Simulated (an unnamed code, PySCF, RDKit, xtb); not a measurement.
# Isomers of C4H7FSSi, a sample narrowed down

Which of a sample of isomers of C4H7FSSi is the most stable in the gas at 298.15 K, and what are its properties? The sample is small against all isomers, and the most stable one of this formula need not be in it.

The funnel: GFN2-xTB relaxations, single points with a density functional, relaxations at PBE0-D3(BJ)/def2-SVP, harmonic vibrations (at GFN2-xTB), and a last energy at a higher level. All values are calculated.

## 1. Possible bonding patterns

Isomers were taken from a list of plausible structures; this is a sample, not all of them. That gives 10 candidates.

| label | SMILES | spin |
| --- | --- | --- |
| c127 | F[C@@H]1[SiH2]CCC1=S | singlet |
| c255 | F/C=C\[C@@H]1CS[SiH2]1 | singlet |
| c449 | CSC1=C[Si@H](F)C1 | singlet |
| c586 | F[C@H]1[C@@H]2C[C@H]1S[SiH2]2 | singlet |
| c639 | C=C[SiH2][C@]1(F)CS1 | singlet |
| c717 | CC#C[Si@H](S)CF | singlet |
| c761 | F[C@@H]1CC=C1[SiH2]S | singlet |
| c812 | C[C@]1(F)[SiH2]C=CS1 | singlet |
| c887 | FC[Si@@H]1CC=CS1 | singlet |
| c952 | F[Si@@H]1C=CSCC1 | singlet |

Candidates are built by distance geometry, with a force field where one applies, in up to four conformers (letters a to d).

**Question.** With final energies at CCSD(T)/def2-SVP + MP2/def2-TZVPP - MP2/def2-SVP, which structure will this search put lowest in free energy, and by what margin?

| quantity | value |
| --- | --- |
| lowest structure found | F[Si@@H]1C=CSCC1, singlet |
| next finalist | [CH3][S][C]1[CH][SiH]([F])[CH2]1 ‡, singlet, 11.8 kcal/mol higher in G |
| share at equilibrium, among the finalists | 100.0 % |
| dipole moment (PBE0/def2-SVPD) | 1.84 D |
| HOMO energy (PBE0/def2-SVPD) | -6.61 eV |
| LUMO energy (PBE0/def2-SVPD) | -0.89 eV |
| HOMO–LUMO gap (PBE0/def2-SVPD) | 5.73 eV |
| lowest excitation (TD-PBE0/def2-SVPD) | 4.91 eV (f = 0.158) |
| lowest triplet excitation, same level, Tamm-Dancoff | 3.42 eV |
| vertical ionisation energy | 8.50 eV |
| vertical electron affinity | -0.77 eV (unbound: the value depends on the basis) |
| vertical triplet less singlet | +3.42 eV |

The lowest structure found is `F[Si@@H]1C=CSCC1`. The margin of 11.8 kcal/mol over the next finalist is beyond the usual error of the last level; it says nothing of structures that weren't ranked. GFN2-xTB, HF/STO-3G, r2SCAN-D4/def2-SVP, PBE0-D3(BJ)/def2-SVP, HF/def2-SVP and MP2/def2-SVP already put its bonding pattern lowest among the structures in one piece. The search is not exhaustive (a finite list of starts, one conformer a finalist), so a lower isomer can't be ruled out. Only 10 drawn patterns were tried, so whole families of isomers are missing, and the result ranks this sample alone.

‡ marks the bonded skeleton alone, with all bonds drawn single: no Lewis structure was assigned that passes a check against the bond lengths.
